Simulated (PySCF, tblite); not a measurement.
# C8H17P: geometry, infrared bands and NMR shifts

Wanted: the infrared bands and NMR shifts of C8H17P (`CCP1CCC[C@H](C)C1`), by calculation.

The runs use tblite 0.8.0 and PySCF 2.14.0, with density-fitted response routines of our own; the level of theory stands in each step. All values are computed, except where a source is named. Atoms are numbered from 0 throughout.

## (1) Starting geometry

26 atoms, charge 0, multiplicity 1; geometry from: force field or distance geometry start.

Bonds of the start (Å): C0–C1 1.54, C1–P2 1.84, P2–C3 1.84, C3–C4 1.54, C4–C5 1.54, C5–C6 1.55, C6–C7 1.52, C6–C8 1.54, C8–P2 1.86, C0–H9 1.10, C0–H10 1.09, C0–H11 1.10, C1–H12 1.08, C1–H13 1.09, C3–H14 1.10, C3–H15 1.08, C4–H16 1.09, C4–H17 1.09, C5–H18 1.09, C5–H19 1.09, C6–H20 1.11, C7–H21 1.10, C7–H22 1.10, C7–H23 1.08, C8–H24 1.09, C8–H25 1.10.

## (2) Relaxing the molecule with GFN2-xTB

The job: settings as JSON, then the geometry in Å.

```
{"job": {"kind": "relax", "xc": "GFN2-xTB", "basis": "xTB"}, "charge": 0, "multiplicity": 1}
C      3.681800     0.320300     0.233000
C      2.357800     0.674800    -0.462100
P      0.947300     0.661200     0.722300
C      0.663500    -1.141600     0.922500
C     -0.748500    -1.423200     1.456000
C     -1.844700    -0.971300     0.467900
C     -1.797100     0.543100     0.157700
C     -2.939900     0.913600    -0.776500
C     -0.451700     0.958000    -0.459700
H      3.895400     1.021900     1.050100
H      4.494100     0.366500    -0.487800
H      3.650000    -0.691000     0.656300
H      2.180000    -0.028300    -1.265800
H      2.450500     1.669500    -0.894700
H      1.395800    -1.533000     1.643600
H      0.811500    -1.673000    -0.006700
H     -0.856000    -2.495700     1.624500
H     -0.902600    -0.937400     2.418900
H     -1.748800    -1.540700    -0.455300
H     -2.811100    -1.224400     0.906600
H     -1.954800     1.095300     1.105100
H     -2.857700     0.391200    -1.739100
H     -3.906100     0.650200    -0.326600
H     -2.962100     1.979000    -0.979200
H     -0.285500     0.411900    -1.388400
H     -0.482000     2.025800    -0.708200
```

On the command line:

```console
$ OMP_NUM_THREADS=1 python probes_run.py task.json out
```

The driver reads the jobs from task.json and runs them one after another.

What it wrote:

```text
step      E/eV     max force
  0    -770.86916    0.923
  1    -770.90746    0.494
  2    -770.91739    0.149
  3    -770.92131    0.141
  4    -770.92480    0.163
  5    -770.92804    0.180
  6    -770.93040    0.109
  7    -770.93193    0.079
  8    -770.93311    0.080
  9    -770.93412    0.101
 10    -770.93497    0.078
 11    -770.93576    0.075
 12    -770.93660    0.079
 13    -770.93744    0.077
 14    -770.93812    0.066
 15    -770.93857    0.046
 16    -770.93887    0.039
 17    -770.93911    0.031
 18    -770.93932    0.031
 19    -770.93951    0.027
 20    -770.93967    0.026
 21    -770.93981    0.025
 22    -770.93994    0.022
 23    -770.94004    0.022
 24    -770.94012    0.019
 25    -770.94019    0.019
 26    -770.94026    0.018
 27    -770.94033    0.018
 28    -770.94039    0.016
 29    -770.94044    0.013
 30    -770.94047    0.014
 31    -770.94051    0.014
 32    -770.94055    0.015
 33    -770.94058    0.012
 34    -770.94061    0.011
 35    -770.94064    0.010
 36    -770.94067    0.014
 37    -770.94070    0.013
 38    -770.94072    0.011
 39    -770.94074    0.010
```

The steps of the relaxation: (not every step is listed)

| step | energy from step 0 (eV) | largest force (eV/Å) |
| --- | --- | --- |
| 0 | 0.0000 | 0.9229 |
| 1 | -0.0383 | 0.4945 |
| 2 | -0.0482 | 0.1489 |
| 3 | -0.0521 | 0.1410 |
| 4 | -0.0556 | 0.1633 |
| 5 | -0.0589 | 0.1796 |
| 6 | -0.0612 | 0.1091 |
| 7 | -0.0628 | 0.0795 |
| 8 | -0.0640 | 0.0799 |
| 10 | -0.0658 | 0.0783 |
| 12 | -0.0674 | 0.0794 |
| 14 | -0.0690 | 0.0656 |
| 16 | -0.0697 | 0.0388 |
| 18 | -0.0702 | 0.0314 |
| 20 | -0.0705 | 0.0264 |
| 22 | -0.0708 | 0.0224 |
| 24 | -0.0710 | 0.0188 |
| 26 | -0.0711 | 0.0179 |
| 28 | -0.0712 | 0.0162 |
| 30 | -0.0713 | 0.0145 |
| 32 | -0.0714 | 0.0146 |
| 34 | -0.0715 | 0.0112 |
| 35 | -0.0715 | 0.0103 |
| 36 | -0.0715 | 0.0145 |
| 37 | -0.0715 | 0.0128 |
| 38 | -0.0716 | 0.0110 |
| 39 | -0.0716 | 0.0100 |

Distances of close pairs at the start and the end, largest changes first:

```csv
bond,before (Å),after (Å),change (Å)
P2–C3,1.836,1.860,+0.024
C1–P2,1.842,1.865,+0.023
C4–C5,1.543,1.527,-0.017
C5–C6,1.547,1.530,-0.016
C3–H15,1.081,1.095,+0.014
C0–C1,1.537,1.523,-0.014
C1–H12,1.083,1.094,+0.012
C6–H20,1.108,1.097,-0.011
```

The end geometry stands in the next job.

## (3) Infrared spectrum with GFN2-xTB

The job: settings as JSON, then the geometry in Å.

```
{"job": {"kind": "ir", "xc": "GFN2-xTB", "basis": "xTB"}, "charge": 0, "multiplicity": 1}
C      3.665177     0.321721     0.226236
C      2.346097     0.665651    -0.452599
P      0.929546     0.678490     0.760206
C      0.656555    -1.153570     0.932007
C     -0.754234    -1.408031     1.452274
C     -1.820467    -0.973555     0.449958
C     -1.788554     0.529225     0.163641
C     -2.939383     0.918562    -0.762203
C     -0.452289     0.934854    -0.456755
H      3.866577     1.019076     1.036874
H      4.487845     0.373023    -0.485350
H      3.634007    -0.683296     0.642080
H      2.136874    -0.038704    -1.263550
H      2.403889     1.670538    -0.881277
H      1.389033    -1.551225     1.639095
H      0.803474    -1.646825    -0.034300
H     -0.877005    -2.473555     1.667468
H     -0.895835    -0.862066     2.389128
H     -1.678780    -1.519450    -0.486838
H     -2.804934    -1.239472     0.842389
H     -1.906264     1.064233     1.113987
H     -2.847196     0.404342    -1.717269
H     -3.896270     0.650774    -0.319462
H     -2.936289     1.990276    -0.948204
H     -0.267350     0.356656    -1.367929
H     -0.475273     1.994944    -0.725219
```

What it wrote:

```text
mode    cm-1     km/mol
  1      64.5      0.05
  2      96.6      0.48
  3     124.4      0.45
  4     166.8      0.29
  5     203.3      0.15
  6     215.5      0.02
  7     254.6      0.27
  8     262.2      0.12
  9     305.9      0.05
 10     319.3      0.28
 11     352.0      0.52
 12     364.1      0.64
 13     440.0      1.56
 14     506.6      0.47
 15     669.6     11.10
 16     705.5     35.82
 17     759.9      9.12
 18     767.4     21.72
 19     786.2     10.53
 20     842.3     16.81
 21     856.9      0.20
 22     917.9      7.75
 23     947.0      0.81
 24     970.8      2.96
 25     990.6      1.52
 26    1001.9      0.92
 27    1014.3      1.04
 28    1049.8     10.33
 29    1057.9      2.96
 30    1073.8      4.39
 31    1094.6      3.08
 32    1120.5      3.01
 33    1142.5      0.75
 34    1189.4     10.79
 35    1206.1      0.27
 36    1224.5      0.45
 37    1227.8      2.00
 38    1247.9      2.98
 39    1257.8      5.65
 40    1273.0      2.78
 41    1300.5      1.22
 42    1335.7      4.85
 43    1348.9      2.69
 44    1362.2      0.32
 45    1409.9      1.70
 46    1415.3      2.06
 47    1441.1      0.45
 48    1447.0      1.52
 49    1450.8      0.20
 50    1485.1      0.72
 51    1494.6      0.06
 52    1499.1      2.92
 53    1502.6      1.82
 54    1502.9      1.03
 55    1504.8      2.96
 56    2912.5      9.02
 57    2916.0      6.00
 58    2917.7     13.79
 59    2925.7     64.78
 60    2943.2      1.10
 61    2944.0     38.68
 62    2948.4     49.61
 63    2953.4     17.23
 64    2956.2     62.54
 65    2967.6     84.55
 66    2973.7     62.25
 67    3013.6     52.85
 68    3022.7     48.94
 69    3026.4     35.34
 70    3028.8     50.77
 71    3033.2     21.28
 72    3035.5     32.45
```

Which atoms move in the most intense modes:

```
cm⁻¹  km/mol                                   atoms
2926    64.8            H12 49 %, H24 19 %, H15 19 %
2948    49.6                      H25 56 %, H13 30 %
2956    62.5  H18 40 %, H19 19 %, H14 15 %, H16 12 %
2968    84.5                      H17 60 %, H18 20 %
2974    62.2                      H19 70 %, H18 17 %
3014    52.9                                H10 87 %
3023    48.9                                H21 84 %
3029    50.8                      H22 56 %, H23 34 %
```

## (4) Shielding tensors: PBE0/pcSseg-1

Same as in step 3 but for these lines:

```diff
@@ -1,2 +1,2 @@
-{"job": {"kind": "ir", "xc": "GFN2-xTB", "basis": "xTB"}, "charge": 0, "multiplicity": 1}
+{"job": {"kind": "nmr", "xc": "PBE0", "basis": "pcSseg-1"}, "charge": 0, "multiplicity": 1}
 C      3.665177     0.321721     0.226236
```

Level: GIAO PBE0/pcSseg-1 NMR shielding, non-relativistic, gas phase.

What it wrote:

```text
coarse grid: 20856 points
cycle   1  E = -655.7540586207  dE =  8.355e-01  |g| = 5.036e-01  |ddm| = 4.458e+00
cycle   2  E = -655.7362051192  dE =  1.785e-02  |g| = 5.789e-01  |ddm| = 1.004e+00
cycle   3  E = -655.8235923004  dE = -8.739e-02  |g| = 5.196e-02  |ddm| = 5.661e-01
cycle   4  E = -655.8241062800  dE = -5.140e-04  |g| = 2.629e-02  |ddm| = 9.685e-02
cycle   5  E = -655.8242724978  dE = -1.662e-04  |g| = 6.228e-03  |ddm| = 3.039e-02
cycle   6  E = -655.8242816445  dE = -9.147e-06  |g| = 1.944e-03  |ddm| = 8.276e-03
final grid: 192920 points
cycle   7  E = -655.8824073776  dE = -7.429e-05  |g| = 1.195e-02  |ddm| = 4.884e-02
cycle   8  E = -655.8823902981  dE =  1.708e-05  |g| = 1.456e-02  |ddm| = 2.360e-02
cycle   9  E = -655.8824446125  dE = -5.431e-05  |g| = 7.289e-04  |ddm| = 1.362e-02
cycle  10  E = -655.8824447302  dE = -1.178e-07  |g| = 2.567e-04  |ddm| = 1.215e-03
cycle  11  E = -655.8824447453  dE = -1.507e-08  |g| = 7.938e-05  |ddm| = 3.006e-04
cycle  12  E = -655.8824447467  dE = -1.456e-09  |g| = 2.386e-05  |ddm| = 1.007e-04
cycle  13  E = -655.8824447469  dE = -1.498e-10  |g| = 4.924e-06  |ddm| = 3.132e-05
converged SCF energy = -655.8824447469

GIAO shielding tensors (ppm)
atom      isotropic    diamagn.    paramagn.     s11        s22        s33       span
  0 C      174.461     245.187     -70.726    163.015    172.497    187.870     24.855
  1 C      155.033     255.080    -100.047    138.905    153.921    172.272     33.367
  2 P      378.944     968.300    -589.356    358.074    365.346    413.413     55.339
  3 C      154.322     253.814     -99.492    134.861    158.717    169.389     34.528
  4 C      158.471     247.653     -89.182    154.996    157.139    163.278      8.282
  5 C      146.302     248.635    -102.333    137.289    143.744    157.873     20.583
  6 C      151.819     247.296     -95.477    145.758    152.279    157.421     11.663
  7 C      158.852     245.467     -86.615    136.662    151.383    188.511     51.849
  8 C      145.850     254.856    -109.006    127.263    145.300    164.985     37.723
  9 H       30.615      28.614       2.000     25.937     28.774     37.133     11.196
 10 H       30.341      26.550       3.791     25.125     27.280     38.619     13.495
 11 H       30.717      29.647       1.071     25.098     31.128     35.927     10.829
 12 H       30.535      34.409      -3.873     26.061     31.169     34.376      8.316
 13 H       30.120      33.030      -2.910     24.722     29.786     35.854     11.132
 14 H       29.677      32.443      -2.765     24.220     29.043     35.769     11.548
 15 H       30.910      33.877      -2.966     27.004     30.429     35.298      8.294
 16 H       29.634      29.864      -0.230     23.548     27.923     37.431     13.883
 17 H       30.201      31.244      -1.044     26.607     28.166     35.829      9.221
 18 H       30.985      32.443      -1.459     27.627     29.916     35.410      7.782
 19 H       30.074      31.423      -1.348     24.707     29.419     36.097     11.390
 20 H       30.312      32.938      -2.626     26.225     30.132     34.579      8.354
 21 H       30.897      29.752       1.144     27.271     29.047     36.372      9.101
 22 H       30.571      28.597       1.973     25.915     27.945     37.852     11.937
 23 H       30.606      29.191       1.415     26.086     28.261     37.472     11.386
 24 H       30.933      35.199      -4.266     27.007     31.733     34.059      7.052
 25 H       29.999      34.605      -4.607     24.997     30.024     34.976      9.979
```

Run time: 41 s. Hardware: 1 thread of Intel Xeon 6975P-C, shared host; peak memory 1.2 GiB.

The references, computed at this level on geometries of the same kind, shield at (ppm): ¹H TMS 31.72, ¹³C TMS 186.9, ³¹P H3PO4 318.4. Their shielding less the atom's gives the shift. The references are single molecules in the gas phase, so shifts against H2O, NH3, PH3, H3PO4 or CFCl3 are not on the usual liquid scales and can be off by tens of ppm. Atoms listed in one row are averaged.

```csv
atoms,environment,σ (ppm),δ (ppm),δ scaled to CDCl3
C8,sp3 CH2 bonded to P,145.8,41.1,38.2
C5,sp3 CH2 in a ring,146.3,40.6,37.7
C6,sp3 CH in a ring,151.8,35.1,32.3
C3,sp3 CH2 bonded to P,154.3,32.6,29.9
C1,sp3 CH2 bonded to P,155.0,31.9,29.2
C4,sp3 CH2 in a ring,158.5,28.5,25.9
C7,methyl carbon,158.9,28.1,25.5
C0,methyl carbon,174.5,12.5,10.3
H16,hydrogen on an sp3 CH2 in a ring,29.63,2.08,2.07
H14,hydrogen on an sp3 CH2 bonded to P,29.68,2.04,2.03
H25,hydrogen on an sp3 CH2 bonded to P,30.00,1.72,1.73
H19,hydrogen on an sp3 CH2 in a ring,30.07,1.64,1.65
H13,hydrogen on an sp3 CH2 bonded to P,30.12,1.60,1.61
H17,hydrogen on an sp3 CH2 in a ring,30.20,1.52,1.53
H20,hydrogen on an sp3 CH in a ring,30.31,1.40,1.43
H12,hydrogen on an sp3 CH2 bonded to P,30.54,1.18,1.22
"H9, H10, H11",hydrogen on a methyl carbon,30.56,1.16,1.20
"H21, H22, H23",hydrogen on a methyl carbon,30.69,1.03,1.07
H15,hydrogen on an sp3 CH2 bonded to P,30.91,0.81,0.87
H24,hydrogen on an sp3 CH2 bonded to P,30.93,0.78,0.84
H18,hydrogen on an sp3 CH2 in a ring,30.98,0.73,0.80
P2,"phosphorus bonded to 3 C, in a 6-membered ring",378.9,-60.6,–
```

The scaled column applies a straight-line fit of computed shieldings to shifts measured in CDCl3 (root-mean-square error 0.16 ppm for H, 1.9 ppm for C).

The run also stored atomic charges by several schemes (e):

| atoms | Mulliken | IAO | Hirshfeld | ESP fit |
| --- | --- | --- | --- | --- |
| C0 | -0.26 | -0.41 | -0.12 | -0.24 |
| C1 | -0.47 | -0.43 | -0.11 | 0.13 |
| P2 | 0.34 | 0.46 | 0.14 | -0.29 |
| C3 | -0.42 | -0.44 | -0.12 | -0.23 |
| C4 | -0.20 | -0.25 | -0.07 | -0.18 |
| C5 | -0.16 | -0.25 | -0.07 | -0.18 |
| C6 | -0.37 | -0.09 | -0.02 | 0.43 |
| C7 | -0.18 | -0.41 | -0.12 | -0.72 |
| C8 | -0.37 | -0.44 | -0.12 | -0.37 |

Mayer bond orders: C0–C1 1.05, C1–P2 0.95, P2–C3 0.95, C3–C4 1.04, C4–C5 1.04, C5–C6 1.00, C6–C7 1.05, C6–C8 1.00, C8–P2 0.94.

Ring of atoms P2, C3, C4, C5, C6, C8: NICS(0) -3.4, NICS(1) -2.9, NICS(1)zz 3.5 ppm (means of both faces).

## (5) Results

| quantity | value |
| --- | --- |
| strongest single infrared mode (GFN2-xTB) | 2968 cm⁻¹, 85 km/mol |
| zero-point energy (GFN2-xTB) | 145.9 kcal/mol |
| ¹³C shifts against TMS (PBE0/pcSseg-1) | 41.1, 40.6, 35.1, 32.6, 31.9, 28.5, 28.1, 12.5 ppm |
| ¹H shifts against TMS (PBE0/pcSseg-1, means over atoms taken as alike) | 2.08, 2.04, 1.72, 1.64, 1.60, 1.52, 1.40, 1.18, 1.16, 1.03, 0.81, 0.78, 0.73 ppm |
| ³¹P shifts against H3PO4 (PBE0/pcSseg-1) | -60.6 ppm |

Relaxing lowered the energy by 0.072 eV in 39 steps; the close pair that moved most is P2–C3, from 1.836 to 1.860 Å. No mode is imaginary among the 72: a minimum at this level. The strongest single mode, at 2968 cm⁻¹, moves mainly H17. Unscaled tight-binding wavenumbers are off by several per cent, some by more. Its intensities can rank the bands wrongly.
